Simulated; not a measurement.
# MnCu3: a trial structure relaxed

Where does MnCu3 go from the start given, A15 type (Pm-3n, No. 223)?

Computed with an electronic-structure code (DFT PBE, scalar-relativistic, plane waves, PAW, unless a step's input says otherwise).

## Step 1: Starting point

The structure is cubic, space group Pm-3n (No. 223). The conventional cell has a = 4.657 Å, b = 4.657 Å, c = 4.657 Å, α = 90.00°, β = 90.00°, γ = 90.00°. Mn (site symmetry m-3) has 12 Cu at 2.60 Å as nearest neighbours. Around Cu (site symmetry -4m2) lie 2 Cu at 2.33 Å and 4 Mn at 2.60 Å.

As a file:

```
CELL_PARAMETERS angstrom
4.65736 0.00000 0.00000
0.00000 4.65736 0.00000
0.00000 0.00000 4.65736
ATOMIC_POSITIONS crystal
Mn 0.00000 0.00000 0.00000
Mn 0.50000 0.50000 0.50000
Cu 0.00000 0.50000 0.25000
Cu 0.00000 0.50000 0.75000
Cu 0.25000 0.00000 0.50000
Cu 0.75000 0.00000 0.50000
Cu 0.50000 0.75000 0.00000
Cu 0.50000 0.25000 0.00000
```

## Step 2: A first look at the start

input.yaml reads:

```yaml
crystal:
  lattice:
    - [4.6573609367, 0.0, 0.0]
    - [0.0, 4.6573609367, 0.0]
    - [0.0, 0.0, 4.6573609367]
  atoms:
    - { symbol: Mn, position: [0.0, 0.0, 0.0], spin: 4.0 }
    - { symbol: Mn, position: [0.5, 0.5, 0.5], spin: 4.0 }
    - { symbol: Cu, position: [0.0, 0.5, 0.25] }
    - { symbol: Cu, position: [0.0, 0.5, 0.75] }
    - { symbol: Cu, position: [0.25, 0.0, 0.5] }
    - { symbol: Cu, position: [0.75, 0.0, 0.5] }
    - { symbol: Cu, position: [0.5, 0.75, 0.0] }
    - { symbol: Cu, position: [0.5, 0.25, 0.0] }
basis:
  ecutwfc: 420
kpoints:
  mp_grid: { grid: [4, 4, 4] }
hamiltonian:
  xc: pbe
scf:
  occupations: { method: gaussian, width: 0.1 }
  lower_state_search: "off"
output:
  forces: true
  stress: true
  eigenvalues: true
  populations: true
magnetization:
  spin_polarized: true
```

Launch:

```sh
$ dft run input.yaml --threads 1 --pin off --max-ram 2560MiB --backend cpu --events-out ev --progress --plain --runs-dir out
```

The program printed:

```text
Warning: RAYON_NUM_THREADS=1 ignored (pool sized by the plan → 1); use --threads N
Engine: dft, x86_64-unknown-linux-gnu
Pseudopotentials: kind: paw
Pseudopotential: Mn, paw, valence charge 15, recommended cutoff 420 eV (normal), Mn.paw
Pseudopotential: Cu, paw, valence charge 19, recommended cutoff 420 eV (normal), Cu.paw
Functional definition: PBE
  parameter kappa = 0.804
  parameter beta = 0.06672455060314922
  exchange = pbe_x(kappa = kappa, mu = beta*pi^2/3)
  correlation = pbe_c(beta = beta)
Crystal: 8 atoms, lattice volume = 101.023 Å³
Basis set: ecut = 420 eV, 1935 PW (Γ), exchange–correlation on 64×64×64 points (8 copies of the dense FFT grid, shifted against one another)
Bands: 92, of which v1, the nominal top of the filled ones, is band 72 counted from 1 (71 counted from 0)
Symmetry: 48 space group operations
Space group: Pm-3n (ITA 223), of the structure as read, at distance tolerance 4.7e-5 Å
Magnetic group: BNS 223.104 (UNI 1606), of the structure as read, at distance tolerance 4.7e-5 Å
k-points: 10 of 64
Non-local potential: Mn, projectors of the file, l = 0: 3, l = 1: 2, l = 2: 3, l = 3: 1
Non-local potential: Cu, projectors of the file, l = 0: 3, l = 1: 2, l = 2: 3, l = 3: 1
PAW form: soft (Blöchl's): semilocal exchange-correlation on the pseudo side does not see the compensation charge
PAW one-centre angular grid: Mn, 590 points (default); XC on 64 Gauss nodes
PAW one-centre angular grid: Cu, 590 points (default); XC on 64 Gauss nodes
Initial density: superposition of atomic densities (chi_scale 0.1, normalization cell)
Starting moments: Σ|m| = 8 μB on 2 of 8 sites
Initial wavefunctions: pseudopotential atomic-orbital guess
Functional: x = pbe(κ = 0.804, μ = 0.2195149727645171), c = pbe(β = 0.06672455060314922)
SCF iter   1: F=—  HF=-47561.925200 eV  |F-HF|=—  |Δ(HF+E_count)|=         —  Δρ=3.35e-1 (↑1.74e-1 ↓3.35e-1)  dr2=2.23e2  dr2_m=8.72e0  M=5.869 μB ∫|m|=6.109 μB  β_m=0.30  ethr=3.10e-3  ⟨swp⟩=4.5  Hψ=5466  notcnv=0  defer=43
preconditioner: auto → Kerker (q_TF=auto, 2.894 Å⁻¹)  [metal: Δε(μ)=0.022 eV  Ē_g=8.106 eV  σ=0.100 eV  W_gap=0.12  n_scr=32 (ndim 8)  ℏωp=33.0 eV  f_vac=0.000  D(μ)=18.96/eV (n_scr^D=340)]
spin=Collinear: Kerker preconditioning applied to the charge; magnetization (m = ρ↑ − ρ↓) channel mixes plain (no charge-response kernel on spin).
SCF iter   2: F=—  HF=-47557.522955 eV  |F-HF|=—  |Δ(HF+E_count)|=    4.40e0  Δρ=1.48e-1 (↑1.48e-1 ↓1.01e-1)  dr2=4.41e1  dr2_m=1.04e0  M=7.656 μB ∫|m|=7.835 μB  β_m=0.30  ethr=3.10e-3  ⟨swp⟩=3.9  Hψ=4725  notcnv=0  defer=217
preconditioner: auto → Resta (q_TF=auto, 2.894 Å⁻¹)  ε∞=11.4  [insulator: Δε(μ)=0.136 eV  Ē_g=10.238 eV  σ=0.100 eV  W_gap=0.59  n_scr=32 (ndim 8)  ℏωp=33.0 eV  f_vac=0.000  D(μ)=2.12/eV (n_scr^D=18)  ε∞_Penn≈11.4]
spin=Collinear: Resta preconditioning applied to the charge; magnetization (m = ρ↑ − ρ↓) channel mixes plain (no charge-response kernel on spin).
SCF iter   3: F=—  HF=-47548.584402 eV  |F-HF|=—  |Δ(HF+E_count)|=    8.94e0  Δρ=2.60e-2 (↑2.41e-2 ↓2.60e-2)  dr2=1.75e0  dr2_m=2.87e-2  M=8.031 μB ∫|m|=8.495 μB  β_m=0.30  ethr=3.10e-3  ⟨swp⟩=3.0  Hψ=3703  notcnv=0  defer=213
Mixer restart at iter 3: flushing history
spin-set hold released at iteration 3 (the charge has settled, or the pull on large starting moments outlasts its swing): the magnetisation degrees of freedom join the quasi-Newton model from the next iteration; the mixer history was flushed
SCF iter   4: F=—  HF=-47548.052818 eV  |F-HF|=—  |Δ(HF+E_count)|=   5.32e-1  Δρ=2.29e-2 (↑1.38e-2 ↓2.29e-2)  dr2=1.35e0  dr2_m=4.29e-2  M=8.039 μB ∫|m|=8.556 μB  β_m=0.37  ethr=1.22e-3  ⟨swp⟩=3.1  Hψ=3154  notcnv=0  defer=214
SCF iter   5: F=—  HF=-47547.814493 eV  |F-HF|=—  |Δ(HF+E_count)|=   2.38e-1  Δρ=1.22e-2 (↑8.81e-3 ↓1.22e-2)  dr2=2.29e-1  dr2_m=2.07e-2  M=8.031 μB ∫|m|=8.625 μB  β_m=0.48  ethr=9.37e-4  ⟨swp⟩=2.0  Hψ=2118  notcnv=0  defer=214
SCF iter   6: F=—  HF=-47547.751068 eV  |F-HF|=—  |Δ(HF+E_count)|=   6.34e-2  Δρ=6.07e-3 (↑4.14e-3 ↓6.07e-3)  dr2=3.45e-2  dr2_m=7.61e-3  M=8.031 μB ∫|m|=8.720 μB  β_m=0.69  ethr=1.59e-4  ⟨swp⟩=2.0  Hψ=3017  notcnv=0  defer=214
SCF iter   7: F=—  HF=-47547.808428 eV  |F-HF|=—  |Δ(HF+E_count)|=   5.74e-2  Δρ=8.22e-3 (↑7.14e-3 ↓8.22e-3)  dr2=1.04e-1  dr2_m=5.20e-3  M=8.031 μB ∫|m|=8.761 μB  β_m=0.76  ethr=2.40e-5  ⟨swp⟩=2.5  Hψ=3098  notcnv=0  defer=214
SCF iter   8: F=—  HF=-47547.801219 eV  |F-HF|=—  |Δ(HF+E_count)|=   7.21e-3  Δρ=6.74e-4 (↑6.74e-4 ↓6.44e-4)  dr2=8.58e-4  dr2_m=1.71e-4  M=8.031 μB ∫|m|=8.778 μB  β_m=0.88  ethr=2.40e-5  ⟨swp⟩=2.0  Hψ=2921  notcnv=0  defer=214
SCF iter   9: F=—  HF=-47547.801519 eV  |F-HF|=—  |Δ(HF+E_count)|=   3.00e-4  Δρ=4.43e-4 (↑3.58e-4 ↓4.43e-4)  dr2=4.78e-4  dr2_m=1.83e-5  M=8.031 μB ∫|m|=8.788 μB  β_m=0.94  ethr=5.96e-7  ⟨swp⟩=2.4  Hψ=2633  notcnv=0  defer=214
SCF iter  10: F=—  HF=-47547.801498 eV  |F-HF|=—  |Δ(HF+E_count)|=   2.08e-5  Δρ=2.68e-5 (↑2.68e-5 ↓2.33e-5)  dr2=1.53e-6  dr2_m=8.61e-8  M=8.031 μB ∫|m|=8.790 μB  β_m=0.96  ethr=3.32e-7  ⟨swp⟩=1.9  Hψ=1747  notcnv=0  defer=214
SCF iter  11: F=—  HF=-47547.801355 eV  |F-HF|=—  |Δ(HF+E_count)|=   1.43e-4  Δρ=7.59e-6 (↑7.59e-6 ↓7.38e-6)  dr2=1.30e-7  dr2_m=3.21e-9  M=8.031 μB ∫|m|=8.790 μB  β_m=0.98  ethr=1.07e-9  ⟨swp⟩=2.0  Hψ=2923  notcnv=0  defer=214
SCF iter  12: F=-47547.801355 eV  HF=-47547.801355 eV  |F-HF|=1.68e-9  |Δ(HF+E_count)|=   1.21e-8  Δρ=1.63e-6 (↑8.54e-7 ↓1.63e-6)  dr2=2.93e-9  dr2_m=6.89e-10  M=8.031 μB ∫|m|=8.790 μB  ethr=6.94e-11  ⟨swp⟩=9.4  Hψ=8239  notcnv=0
SCF 1 converged in 12 iterations: F = -47547.801355 eV  dr2 = 2.93e-9
SCF converged after 12 iterations
Magnetization: 8.0313 μB (76.0156 up, 67.9844 down)
Absolute magnetization: 8.8088 μB (∫|ρ↑−ρ↓|, with the PAW one-centre terms)
Spin contamination: 0.3972 ħ² per cell (⟨S²⟩ above its minimum at these occupations)
Per-site moments (μB) at R_I (Å): [(3.6504012288228145, 1.0739618639282462), (3.6504012288228127, 1.0739618639282462), (0.10542687978419495, 0.960580693194375), (0.10542687978419472, 0.960580693194375), (0.10542687978419447, 0.960580693194375), (0.10542687978419413, 0.960580693194375), (0.10542687978419354, 0.960580693194375), (0.10542687978419392, 0.960580693194375)]
Free energy (F): -47547.801355 eV
Harris-Foulkes:  -47547.801355 eV  (|F-HF|=1.68e-9)
Internal energy: -47547.796247 eV  (E = F + TS)
E sigma→0 (E₀):  -47547.798801 eV
Entropy (-TS):   -0.005108 eV (-0.639 meV/atom)
Fermi energy:    16.145398 eV
--- Per-component energies (eV) ---
  E_band       = -2697.720307
  E_kinetic    = 2401.607613
  E_local      = -28824.995599  (includes V_loc(G=0)·N_el)
  E_nonlocal   = 2824.431744
  E_hartree    = 12593.503764
  E_xc         = -762.830875
  E_vxc        = -981.841086  (∫ρ·V_xc dr)
  E_paw        = -12576.357477  (= ΣΔE_a)
  E_vpaw       = -3303.941658  (= ΣTr[D̂ρ^β])
  E_aug_tail   = 0.001528  (compensation charges beyond the density's cutoff)
  E_ewald      = -23203.156945
  E_smearing   = -0.005108  (= −TS)
  E_closure    = -0.000000  (closes the sum)
  Σ components = -47547.801355   (vs F -47547.801355, Δ=0.00e0)
--- Forces (eV/Å), atoms counted from 1 ---
  atom   1  Mn     0.00000000     0.00000000     0.00000000
  atom   2  Mn    -0.00000000    -0.00000000     0.00000000
  atom   3  Cu     0.00000000     0.00000000    -0.00000000
  atom   4  Cu     0.00000000    -0.00000000    -0.00000000
  atom   5  Cu    -0.00000000    -0.00000000     0.00000000
  atom   6  Cu     0.00000000     0.00000000     0.00000000
  atom   7  Cu     0.00000000    -0.00000000     0.00000000
  atom   8  Cu    -0.00000000     0.00000000    -0.00000000
  max |Σ_I F_I| component: 2.31e-17 eV/Å
--- Stress (GPa, compression-positive) ---
        1.702688      -0.000000       0.000000
       -0.000000       1.702688      -0.000000
        0.000000      -0.000000       1.702688
  P = ⅓ Tr σ = 1.7027 GPa (17.027 kbar)
--- Band table (eV; the first three rows and the last of 20) ---
  k-point 0 ↑: bands = ["-96.7644", "-96.7619", "-96.7619", "-96.7462", "-96.7462", "-96.7462", "-64.9650", "-64.9649", "-54.2419", "-54.2419", "-54.2341", "-54.1144", "-54.1144", "-54.1144", "-54.0962", "-54.0962", "-54.0962", "-54.0928", "-54.0928", "-54.0928", "-54.0876", "-54.0876", "-54.0876", "-54.0816", "-54.0816", "-54.0816", "-33.7137", "-33.7137", "-33.7137", "-33.7124", "-33.7124", "-33.7124", "7.0343", "10.7745", "10.7745", "11.5702", "11.8473", "11.8473", "11.8473", "11.9139", "12.1379", "12.1379", "12.1379", "12.2808", "12.2808", "12.2808", "12.5495", "12.5623", "12.5623", "12.7684", "12.7684", "12.8684", "12.8684", "12.8684", "13.4512", "13.4512", "13.4512", "13.5572", "13.5572", "13.5572", "13.6750", "13.6750", "13.6750", "13.8236", "13.8236", "14.2983", "14.2983", "14.3049", "14.3049", "14.3049", "14.5144", "14.5144", "14.5144", "15.7449", "15.7449", "15.7449", "17.5040", "17.6815", "17.6815", "22.3544", "22.3544", "22.5641", "22.5641", "22.5641", "23.6481", "23.6481", "23.6481", "23.7808", "23.7808", "23.7808", "26.1666", "28.8295"]
  k-point 1 ↑: bands = ["-96.7637", "-96.7622", "-96.7600", "-96.7487", "-96.7462", "-96.7462", "-64.9650", "-64.9649", "-54.2412", "-54.2381", "-54.2158", "-54.1136", "-54.1136", "-54.1115", "-54.1055", "-54.0980", "-54.0976", "-54.0976", "-54.0920", "-54.0912", "-54.0912", "-54.0886", "-54.0886", "-54.0884", "-54.0817", "-54.0817", "-33.7137", "-33.7135", "-33.7135", "-33.7128", "-33.7126", "-33.7126", "7.4920", "10.3052", "11.0223", "11.1982", "11.7336", "11.7336", "11.8448", "12.0269", "12.0785", "12.0824", "12.0824", "12.1828", "12.3532", "12.3532", "12.4184", "12.4592", "12.7676", "12.8062", "12.9240", "12.9585", "12.9585", "12.9847", "13.2330", "13.2330", "13.3237", "13.5540", "13.5856", "13.5856", "13.6376", "13.7628", "13.8180", "13.8180", "13.8303", "14.2622", "14.2624", "14.2624", "14.3592", "14.4283", "14.5007", "14.5508", "14.5542", "14.5542", "16.2469", "16.2469", "17.4988", "17.6156", "19.7913", "20.1704", "20.3849", "20.3849", "21.0498", "23.7424", "23.7424", "24.1416", "24.1471", "26.6737", "26.9078", "26.9078", "27.0160", "27.0509"]
  k-point 2 ↑: bands = ["-96.7629", "-96.7629", "-96.7544", "-96.7544", "-96.7463", "-96.7463", "-64.9650", "-64.9650", "-54.2396", "-54.2396", "-54.1608", "-54.1608", "-54.1128", "-54.1128", "-54.1048", "-54.1048", "-54.0979", "-54.0979", "-54.0916", "-54.0916", "-54.0902", "-54.0902", "-54.0886", "-54.0886", "-54.0818", "-54.0818", "-33.7134", "-33.7134", "-33.7131", "-33.7131", "-33.7129", "-33.7129", "8.7660", "8.7660", "11.1411", "11.1411", "11.6566", "11.6566", "11.9177", "11.9177", "11.9661", "11.9661", "12.3025", "12.3025", "12.3273", "12.3273", "12.4971", "12.4971", "12.8853", "12.8853", "12.9684", "12.9684", "13.0249", "13.0249", "13.2317", "13.2317", "13.4340", "13.4340", "13.4685", "13.4685", "13.6310", "13.6310", "13.7662", "13.7662", "13.9252", "13.9252", "14.0287", "14.0287", "14.4469", "14.4469", "14.5472", "14.5472", "14.7895", "14.7895", "17.0951", "17.0951", "17.4296", "17.4296", "18.7726", "18.7726", "19.3262", "19.3262", "24.6637", "24.6637", "24.8702", "24.8702", "25.1580", "25.1580", "25.2282", "25.2282", "25.8687", "25.8687"]
  k-point 9 ↓: bands = ["-96.5870", "-96.5870", "-96.5870", "-96.5870", "-96.5870", "-96.5870", "-60.9767", "-60.9767", "-54.0105", "-54.0105", "-54.0105", "-54.0105", "-54.0105", "-54.0105", "-53.9417", "-53.9417", "-53.9309", "-53.9309", "-53.9309", "-53.9309", "-53.9309", "-53.9309", "-53.9262", "-53.9262", "-53.9262", "-53.9262", "-29.8009", "-29.8009", "-29.8009", "-29.8009", "-29.8009", "-29.8009", "11.3125", "11.3125", "11.3125", "11.3125", "11.3125", "11.3125", "11.8014", "11.8014", "12.7093", "12.7093", "12.7093", "12.7093", "12.7093", "12.7093", "12.7870", "12.7870", "12.7870", "12.7870", "12.9016", "12.9016", "12.9016", "12.9016", "12.9016", "12.9016", "13.7303", "13.7303", "13.7303", "13.7303", "13.7303", "13.7303", "14.6038", "14.6038", "14.6038", "14.6038", "14.6038", "14.6038", "15.5444", "15.5444", "17.3561", "17.3561", "17.3561", "17.3561", "18.0090", "18.0090", "18.0090", "18.0090", "18.0090", "18.0090", "27.6446", "27.6446", "27.6446", "27.6446", "27.6446", "27.6446", "28.2316", "28.2316", "28.2316", "28.2316", "28.2316", "28.2316"]
--- Löwdin populations: 8 sites ---
  site symbol       q [e]    m [muB]
     0     Mn     14.7039     3.9402
     1     Mn     14.7039     3.9402
     2     Cu     18.8490     0.0775
     3     Cu     18.8490     0.0775
     4     Cu     18.8490     0.0775
     5     Cu     18.8490     0.0775
     6     Cu     18.8490     0.0775
     7     Cu     18.8490     0.0775
  spilling = 0.010404 (of n_electrons = 144.000000)
```

Run time: 8.4 s. Hardware: 1 thread of Intel Xeon 6975P-C (Granite Rapids), shared host; peak memory 0.51 GiB.

By site:

```csv
atom,moment in the atom's sphere (μB),Löwdin electrons
Mn1,3.65,14.70
Mn2,3.65,14.70
Cu3,0.11,18.85
Cu4,0.11,18.85
Cu5,0.11,18.85
Cu6,0.11,18.85
Cu7,0.11,18.85
Cu8,0.11,18.85
```

The Löwdin counts miss 1.50 of the 144 electrons, which the atomic orbitals do not span, so they are no charges.

Read-out: pressure 1.7 GPa, largest force 0.00 eV/Å, gap on this mesh none (metal). The gap decides the next run's mesh: 8×8×8 points.

(Continued in part 2 of 2.)
